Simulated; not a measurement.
# GdO (zincblende): one cell, many starting occupations (series 2), part 3 of 4

Aim: start the open shells of GdO (zincblende) from different occupation matrices at one fixed cell, and see in which states the SCF ends. Cell and atoms stay fixed. The cell was built by placing the elements on the sites of a structure type; the runs don't test whether it is the stable form.

DFT r²SCAN+U (U_eff = 2 eV on Gd f, around-mean-field double counting), plane waves, PAW, no spin–orbit coupling unless a run says so. The steps go on from the part before.

**4. Random orbitals: fully mixed, first filling**

input.yaml

```yaml
crystal:
  lattice:
    - [0.0, 2.7, 2.7]
    - [2.7, 0.0, 2.7]
    - [2.7, 2.7, 0.0]
  atoms:
    - { symbol: Gd, position: [0.0, 0.0, 0.0], spin: 7.0 }
    - { symbol: O, position: [0.25, 0.25, 0.25] }
basis:
  ecutwfc: 500
  ecutrho_ratio: 4
kpoints:
  mp_grid: { grid: [6, 6, 6] }
hamiltonian:
  xc: r2scan
  hubbard:
    sites:
      - { site: 0, l: f, u_eff: 2.0, starting_ns: [{ spin: up, occupation_matrix: s0up }, { spin: down, occupation_matrix: s0down }] }
    double_counting: amf
    occupation_matrices:
      s0up:
        matrix:
          - [0.97, 0.0, 0.0, 0.0, 0.0, 0.0, 0.0]
          - [0.0, 0.97, 0.0, 0.0, 0.0, 0.0, 0.0]
          - [0.0, 0.0, 0.97, 0.0, 0.0, 0.0, 0.0]
          - [0.0, 0.0, 0.0, 0.97, 0.0, 0.0, 0.0]
          - [0.0, 0.0, 0.0, 0.0, 0.97, 0.0, 0.0]
          - [0.0, 0.0, 0.0, 0.0, 0.0, 0.97, 0.0]
          - [0.0, 0.0, 0.0, 0.0, 0.0, 0.0, 0.97]
      s0down:
        matrix:
          - [0.02, 0.0, 0.0, 0.0, 0.0, 0.0, 0.0]
          - [0.0, 0.02, 0.0, 0.0, 0.0, 0.0, 0.0]
          - [0.0, 0.0, 0.02, 0.0, 0.0, 0.0, 0.0]
          - [0.0, 0.0, 0.0, 0.02, 0.0, 0.0, 0.0]
          - [0.0, 0.0, 0.0, 0.0, 0.02, 0.0, 0.0]
          - [0.0, 0.0, 0.0, 0.0, 0.0, 0.02, 0.0]
          - [0.0, 0.0, 0.0, 0.0, 0.0, 0.0, 0.02]
    ns_hold: until_converged
scf:
  occupations: { method: gaussian, width: 0.05 }
  lower_state_search: "off"
  max_iter: 150
output:
  forces: true
  stress: true
  eigenvalues: true
  populations: true
  hubbard: { sites: [{ site: 0, l: f }] }
magnetization:
  spin_polarized: true
```

At this filling each channel is wholly full or empty, so no choice of orbitals remains. The typed matrices put 0.97 on the chosen orbitals and 0.02 on the others, and are held until the SCF converges, then released.

Command:

```console
$ dft run input.yaml --threads 2 --pin off --max-ram 3072MiB --backend cpu --events-out ev --progress --plain --runs-dir out
```

The log of the run:

```text
Warning: RAYON_NUM_THREADS=2 ignored (pool sized by the plan → 2); use --threads N
Gd: projections on atomic orbitals take those of the free atom [Kr 4d10] 4f7 5s2 5p6 5d1 6s2, of charge +0.00 (hamiltonian.pseudopotentials.projection_atoms); the dataset's partial waves leave at most 2.5e-4 of an orbital's norm unspanned inside its sphere
O: projections on atomic orbitals take those of the free atom [He] 2s2 2p4, of charge +0.00 (hamiltonian.pseudopotentials.projection_atoms); the dataset's partial waves leave at most 1.9e-8 of an orbital's norm unspanned inside its sphere
Engine: dft, x86_64-unknown-linux-gnu
Pseudopotentials: kind: paw
Pseudopotential: Gd, paw, valence charge 18, recommended cutoff 500 eV (meta_gga), Gd.paw
Pseudopotential: O, paw, valence charge 6, recommended cutoff 500 eV (meta_gga), O.paw
Functional definition: r2SCAN
  parameter k0 = 0.174
  parameter k1 = 0.065
  parameter a1 = 4.9479
  exchange = r2scan_x(k0 = k0, k1 = k1, a1 = a1)
  correlation = r2scan_c
Crystal: 2 atoms, lattice volume = 39.366 Å³
Basis set: ecut = 500 eV, 965 PW (Γ), exchange–correlation on 120×120×120 points (64 copies of the dense FFT grid, shifted against one another)
Bands: 20, of which v1, the nominal top of the filled ones, is band 12 counted from 1 (11 counted from 0)
Symmetry: 24 space group operations
Space group: F-43m (ITA 216), of the structure as read, at distance tolerance 3.4e-5 Å
Magnetic group: BNS 216.74 (UNI 1576), of the structure as read, at distance tolerance 3.4e-5 Å
k-points: 16 of 216 (time reversal used)
Non-local potential: Gd, projectors of the file, l = 0: 3, l = 1: 2, l = 2: 2, l = 3: 3
Non-local potential: O, projectors of the file, l = 0: 2, l = 1: 2, l = 2: 1
PAW form: soft (Blöchl's): semilocal exchange-correlation on the pseudo side does not see the compensation charge
PAW frozen core: Gd, regenerated for the run's functional (the file was generated under x = pbe(κ = 0.804, μ = 0.2195149727645171), c = pbe(β = 0.06672455060314922))
PAW frozen core: O, regenerated for the run's functional (the file was generated under x = pbe(κ = 0.804, μ = 0.2195149727645171), c = pbe(β = 0.06672455060314922))
PAW one-centre angular grid: Gd, 2702 points (default); XC on 224 Gauss nodes
PAW one-centre angular grid: O, 302 points (default); XC on 160 Gauss nodes
Initial density: superposition of atomic densities (chi_scale 0.1, normalization cell, long waves kept (reshape's long-wave potential 0.00 eV rms))
Starting moments: Σ|m| = 7 μB on 1 of 2 sites
Initial wavefunctions: pseudopotential atomic-orbital guess
Functional: x = r2scan, c = r2scan; τ floored in thin density (d = 2e-4 eV/Å³)
SCF iter   1: F=—  HF=-9913.345656 eV  |F-HF|=—  |Δ(HF+E_count)|=         —  Δρ=2.34e-1 (↑2.34e-1 ↓1.46e-1)  dr2=8.89e0  dr2_τ=5.11e-1  dr2_m=1.20e1  M=6.009 μB ∫|m|=6.317 μB  β_m=1.00  ethr=3.10e-3  ⟨swp⟩=5.4  Hψ=2551  notcnv=0
preconditioner: auto → Kerker (q_TF=auto, 2.512 Å⁻¹)  [metal: Δε(μ)=0.005 eV  Ē_g=12.978 eV  σ=0.050 eV  W_gap=0.06  n_scr=14 (ndim 8)  ℏωp=27.8 eV  f_vac=0.000  D(μ)=23.64/eV (n_scr^D=748)]
spin=Collinear: Kerker preconditioning applied to the charge; magnetization (m = ρ↑ − ρ↓) channel mixes plain (no charge-response kernel on spin).
SCF iter   2: F=—  HF=-9911.464282 eV  |F-HF|=—  |Δ(HF+E_count)|=    1.88e0  Δρ=1.29e-1 (↑7.04e-2 ↓1.29e-1)  dr2=9.13e-1  dr2_τ=7.02e-2  dr2_m=3.48e0  M=7.025 μB ∫|m|=7.185 μB  β_m=1.00  ethr=3.10e-3  ⟨swp⟩=3.3  Hψ=1663  notcnv=0  defer=34  κ⁻¹=1.0e0(r=1)
SCF iter   3: F=—  HF=-9910.426544 eV  |F-HF|=—  |Δ(HF+E_count)|=    1.04e0  Δρ=1.56e-2 (↑1.44e-2 ↓1.56e-2)  dr2=2.00e-1  dr2_τ=9.88e-3  dr2_m=6.37e-3  M=7.069 μB ∫|m|=7.207 μB  β_m=1.00  ethr=3.10e-3  ⟨swp⟩=2.5  Hψ=1457  notcnv=0  defer=39  κ⁻¹=7.5e-3(r=2)
SCF iter   4: F=—  HF=-9913.836657 eV  |F-HF|=—  |Δ(HF+E_count)|=    3.41e0  Δρ=1.93e-2 (↑1.32e-2 ↓1.93e-2)  dr2=1.49e-1  dr2_τ=2.59e-3  dr2_m=3.74e-2  M=7.459 μB ∫|m|=7.541 μB  β_m=1.00  ethr=8.35e-4  ⟨swp⟩=2.0  Hψ=1407  notcnv=0  defer=38  κ⁻¹=1.0e-3(r=3)
SCF iter   5: F=—  HF=-9915.677269 eV  |F-HF|=—  |Δ(HF+E_count)|=    1.84e0  Δρ=1.56e-2 (↑8.65e-3 ↓1.56e-2)  dr2=8.44e-2  dr2_τ=1.31e-3  dr2_m=3.69e-2  M=7.854 μB ∫|m|=7.859 μB  β_m=1.00  ethr=6.22e-4  ⟨swp⟩=2.2  Hψ=1252  notcnv=0  defer=37  κ⁻¹=6.7e-5(r=4)
SCF iter   6: F=—  HF=-9916.634922 eV  |F-HF|=—  |Δ(HF+E_count)|=   9.58e-1  Δρ=5.88e-3 (↑5.88e-3 ↓4.31e-3)  dr2=3.78e-2  dr2_τ=7.09e-4  dr2_m=1.82e-3  M=7.895 μB ∫|m|=7.897 μB  β_m=1.00  ethr=3.52e-4  ⟨swp⟩=2.2  Hψ=1346  notcnv=0  defer=34  κ⁻¹=4.0e-5(r=5)
SCF iter   7: F=—  HF=-9917.293486 eV  |F-HF|=—  |Δ(HF+E_count)|=   6.59e-1  Δρ=2.81e-3 (↑2.81e-3 ↓1.85e-3)  dr2=4.50e-3  dr2_τ=6.71e-4  dr2_m=1.17e-3  M=7.916 μB ∫|m|=7.917 μB  β_m=1.20  ethr=1.58e-4  ⟨swp⟩=2.0  Hψ=1213  notcnv=0  defer=34
Mixer restart at iter 7: flushing history
spin-set hold released at iteration 7 (site moments contracting): the magnetisation degrees of freedom join the quasi-Newton model from the next iteration; the mixer history was flushed
SCF iter   8: F=—  HF=-9917.645856 eV  |F-HF|=—  |Δ(HF+E_count)|=   3.52e-1  Δρ=1.75e-3 (↑1.00e-3 ↓1.75e-3)  dr2=2.84e-3  dr2_τ=4.51e-4  dr2_m=1.73e-4  M=7.916 μB ∫|m|=7.918 μB  β_m=1.20  ethr=1.88e-5  ⟨swp⟩=2.1  Hψ=1278  notcnv=0  defer=34  κ⁻¹=1.0e0(r=1)
SCF iter   9: F=—  HF=-9917.826709 eV  |F-HF|=—  |Δ(HF+E_count)|=   1.81e-1  Δρ=1.55e-3 (↑8.43e-4 ↓1.55e-3)  dr2=1.91e-3  dr2_τ=1.77e-4  dr2_m=1.36e-4  M=7.917 μB ∫|m|=7.918 μB  β_m=1.20  ethr=1.18e-5  ⟨swp⟩=2.0  Hψ=1221  notcnv=0  defer=34  κ⁻¹=1.1e-1(r=2)
[... 9 lines left out ...]
SCF iter  19: F=—  HF=-9917.991720 eV  |F-HF|=—  |Δ(HF+E_count)|=   8.60e-7  Δρ=4.81e-6 (↑3.72e-6 ↓4.81e-6)  dr2=1.34e-8  dr2_τ=5.62e-10  dr2_m=7.23e-10  M=7.920 μB ∫|m|=7.922 μB  β_m=1.20  ethr=3.16e-10  ⟨swp⟩=2.0  Hψ=996  notcnv=0  defer=30  κ⁻¹=5.7e-5(r=8)
SCF iter  20: F=—  HF=-9917.991721 eV  |F-HF|=—  |Δ(HF+E_count)|=   4.79e-7  Δρ=2.61e-6 (↑2.61e-6 ↓1.97e-6)  dr2=3.14e-9  dr2_τ=1.96e-10  dr2_m=1.42e-10  M=7.920 μB ∫|m|=7.922 μB  β_m=1.20  ethr=5.59e-11  ⟨swp⟩=2.5  Hψ=1029  notcnv=0  defer=30  κ⁻¹=1.1e-5(r=8)
SCF iter  21: F=—  HF=-9917.991720 eV  |F-HF|=—  |Δ(HF+E_count)|=   1.85e-7  Δρ=1.44e-6 (↑1.14e-6 ↓1.44e-6)  dr2=1.10e-9  dr2_τ=2.13e-10  dr2_m=2.00e-10  M=7.920 μB ∫|m|=7.922 μB  β_m=1.20  ethr=1.31e-11  ⟨swp⟩=2.0  Hψ=995  notcnv=0  defer=30  κ⁻¹=2.7e-5(r=8)
SCF iter  22: F=—  HF=-9917.991721 eV  |F-HF|=—  |Δ(HF+E_count)|=   2.70e-7  Δρ=4.61e-7 (↑3.97e-7 ↓4.61e-7)  dr2=1.73e-10  dr2_τ=9.80e-12  dr2_m=1.06e-11  M=7.920 μB ∫|m|=7.922 μB  β_m=1.20  ethr=4.60e-12  ⟨swp⟩=3.4  Hψ=1168  notcnv=0  defer=30  κ⁻¹=4.3e-8(r=8)
Mixer restart at iter 22: flushing history
SCF iter  23: F=-9917.991872 eV  HF=-9917.991721 eV  |F-HF|=1.51e-4  |Δ(HF+E_count)|=         —  Δρ=5.40e-7 (↑5.40e-7 ↓4.30e-7)  dr2=1.63e-10  dr2_τ=9.82e-12  dr2_m=1.67e-11  M=7.920 μB ∫|m|=7.922 μB  β_m=1.20  ethr=1.00e-12  ⟨swp⟩=2.0  Hψ=975  notcnv=0  defer=30
SCF iter  24: F=-9917.991874 eV  HF=-9917.991798 eV  |F-HF|=7.56e-5  |Δ(HF+E_count)|=   7.75e-5  Δρ=1.10e-5 (↑5.80e-6 ↓1.10e-5)  dr2=3.73e-8  dr2_τ=4.89e-10  dr2_m=1.88e-8  M=7.920 μB ∫|m|=7.922 μB  β_m=1.20  ethr=1.00e-12  ⟨swp⟩=6.6  Hψ=2109  notcnv=0  κ⁻¹=1.0e0(r=1)
SCF iter  25: F=-9917.991875 eV  HF=-9917.991875 eV  |F-HF|=3.84e-8  |Δ(HF+E_count)|=   7.74e-5  Δρ=1.15e-5 (↑1.15e-5 ↓1.03e-5)  dr2=1.74e-7  dr2_τ=1.57e-9  dr2_m=2.83e-9  M=7.919 μB ∫|m|=7.921 μB  β_m=1.20  ethr=1.00e-12  ⟨swp⟩=6.2  Hψ=2832  notcnv=0  κ⁻¹=1.2e-5(r=2)
SCF iter  26: F=-9917.991875 eV  HF=-9917.991875 eV  |F-HF|=7.99e-10  |Δ(HF+E_count)|=   2.65e-8  Δρ=7.48e-6 (↑5.82e-6 ↓7.48e-6)  dr2=6.79e-8  dr2_τ=4.37e-10  dr2_m=1.47e-9  M=7.919 μB ∫|m|=7.921 μB  β_m=1.20  ethr=1.00e-12  ⟨swp⟩=1.2  Hψ=2311  notcnv=0  κ⁻¹=1.0e-5(r=3)
SCF iter  27: F=-9917.991876 eV  HF=-9917.991876 eV  |F-HF|=1.63e-8  |Δ(HF+E_count)|=   3.12e-8  Δρ=3.25e-6 (↑3.25e-6 ↓2.47e-6)  dr2=1.51e-8  dr2_τ=1.83e-10  dr2_m=3.02e-10  M=7.919 μB ∫|m|=7.921 μB  ethr=1.00e-12  ⟨swp⟩=4.1  Hψ=1746  notcnv=0
SCF 1 converged in 27 iterations: F = -9917.991876 eV  dr2 = 1.51e-8
this state was not tested for a lower state beside it, because the mixer in use, unlike msr1, does not test its closes by its own steps (another_mixer; see scf.mixing.algorithm and scf.lower_state_search)
SCF converged after 27 iterations
Magnetization: 7.9194 μB (15.9597 up, 8.0403 down)
Absolute magnetization: 7.9211 μB (∫|ρ↑−ρ↓|, with the PAW one-centre terms)
Spin contamination: 0.0120 ħ² per cell (⟨S²⟩ above its minimum at these occupations)
Per-site moments (μB) at R_I (Å): [(7.0230121316022, 0.9645357934649187), (0.03672532783750398, 0.9645357934649187)]
Free energy (F): -9917.991876 eV
Harris-Foulkes:  -9917.991876 eV  (|F-HF|=1.63e-8)
Internal energy: -9917.990384 eV  (E = F + TS)
E sigma→0 (E₀):  -9917.991130 eV
Entropy (-TS):   -0.001492 eV (-0.746 meV/atom)
Fermi energy:    12.288223 eV
--- Per-component energies (eV) ---
  E_band       = -46.144916
  E_kinetic    = 579.833861
  E_local      = -2482.415092  (includes V_loc(G=0)·N_el)
  E_nonlocal   = 331.536078
  E_hartree    = 1012.370856
  E_xc         = -300.462562
  E_vxc        = -390.721626  (∫ρ·V_xc dr)
  E_hubbard    = -0.000158  (on-site DFT+U / exact-exchange correction)
  E_vhub       = -0.000316  (the Hubbard potential's part of the band-sum identity)
  E_paw        = -6627.530306  (= ΣΔE_a)
  E_vpaw       = -131.337279  (= ΣTr[D̂ρ^β])
  E_aug_tail   = 0.001043  (compensation charges beyond the density's cutoff)
  E_vtau       = 22.222874  (kinetic-family band-sum trace: ∫τ·v_τ [+ j·A + Jᵃ·Aᵃ] dr)
  E_ewald      = -2431.631488
  E_core_change = 0.307384  (= ΣΔE_core)
  E_smearing   = -0.001492  (= −TS)
  E_closure    = 0.000000  (closes the sum)
  Σ components = -9917.991876   (vs F -9917.991876, Δ=0.00e0)
DFT+U double counting: amf (around mean field; hamiltonian.hubbard.double_counting)
--- Specified on-site occupations, and those of the state reported ---
  electrons in the specified blocks: 6.9300 specified, 7.0403 found
  site 0 (l=f) ↑: largest change of an orbital's occupation 0.0294; electrons 6.7900 specified, 6.9924 found; spectral distance 0.0765
  site 0 (l=f) ↓: largest change of an orbital's occupation 0.0157; electrons 0.1400 specified, 0.0479 found; spectral distance 0.0370
--- Forces (eV/Å), atoms counted from 1 ---
  atom   1  Gd     0.00000000    -0.00000000     0.00000000
  atom   2  O     -0.00000000     0.00000000     0.00000000
  max |Σ_I F_I| component: 1.48e-16 eV/Å
--- Stress (GPa, compression-positive) ---
       -2.301072      -0.000000      -0.000000
       -0.000000      -2.301072      -0.000000
       -0.000000       0.000000      -2.301072
  P = ⅓ Tr σ = -2.3011 GPa (-23.011 kbar)
--- Band table (eV; the first three rows and the last of 32) ---
  k-point 0 ↑: bands = ["-35.1280", "-11.6895", "-11.6895", "-11.6895", "-8.2520", "5.9790", "5.9790", "5.9790", "6.4424", "6.5724", "6.5724", "6.5724", "6.9647", "6.9647", "6.9647", "10.0078", "15.1320", "15.1320", "16.9749", "16.9749"]
  k-point 1 ↑: bands = ["-35.1184", "-11.9564", "-11.7085", "-11.7085", "-8.0124", "5.9335", "6.0280", "6.0280", "6.4815", "6.5467", "6.5467", "6.5730", "6.7943", "7.0615", "7.0615", "10.9960", "14.7352", "14.7352", "16.4136", "17.4350"]
  k-point 2 ↑: bands = ["-35.0992", "-12.4001", "-11.7463", "-11.7463", "-7.6423", "6.0685", "6.1185", "6.1185", "6.5295", "6.5326", "6.5326", "6.5744", "6.7718", "7.1881", "7.1881", "12.2657", "14.6648", "14.6648", "15.8037", "17.4628"]
  k-point 15 ↓: bands = ["-31.2768", "-10.6972", "-9.2697", "-9.1788", "-6.2676", "6.5821", "7.3963", "7.7715", "13.4091", "13.4216", "13.6352", "13.6762", "13.7421", "13.8338", "13.9428", "14.0109", "14.5832", "17.3108", "18.5529", "19.6549"]
Occupation matrices written to <dir>
--- Löwdin populations: 2 sites ---
  site symbol       q [e]    m [muB]
     0     Gd     17.2187     7.7992
     1      O      6.6742     0.0512
  spilling = 0.004462 (of n_electrons = 24.000000)
--- Occupation matrices: 1 shell (run DFT+U table (all-electron-ortho-atomic); ε = 4.21e-3) ---
  Gd0 f_4F: site group Td (-43m)
  Gd0 f_4F up     Tr n = 6.9924  λ = 0.997 0.999 0.999 0.999 0.999 0.999 0.999  [7× z3 0.14 (T1 0.43) T1(0.43)]
  Gd0 f_4F dn     Tr n = 0.0479  λ = 0.004 0.004 0.004 0.006 0.006 0.006 0.018  [6× z3 0.17 (T1 0.50) T1(0.50) | xyz 1.00 (A1 1.00) A1(1.00)]
  specified occupation → Gd0 f_4F up: matrix, ‖Δ‖_F = 0.0765, Tr Δ = -0.2024, displaced = 0.1012, d_λ = 0.0765; orbital distance = 0.0000
  specified occupation → Gd0 f_4F dn: matrix, ‖Δ‖_F = 0.0370, Tr Δ = +0.0921, displaced = 0.0460, d_λ = 0.0370; orbital distance = 0.0000
  Tr n, λ and their labels are of the run-group-symmetrised matrices; stabiliser: 24 of 48 elements of G0×{1,Θ} (closed), max defect 3.8e-15 at τ = 8.9e-4
```

It took 15 s on 2 threads of Intel Xeon Platinum 8259CL at 2.50GHz (Skylake/Cascade Lake), shared host; peak memory 0.52 GiB.

End state: no gap, pressure -2.3 GPa, moments in spheres Gd 7.02 μB, largest force component 0.00 eV/Å, 24 symmetry operations imposed.

The shells' filling, with natural orbitals sorted by occupation:

```csv
shell,channel,electrons,over 0.8,0.2 to 0.8,under 0.2
Gd 4f (atom 1),up,6.99,7,0,0
Gd 4f (atom 1),down,0.05,0,0,7
```

(Part 3 of 4 ends here.)
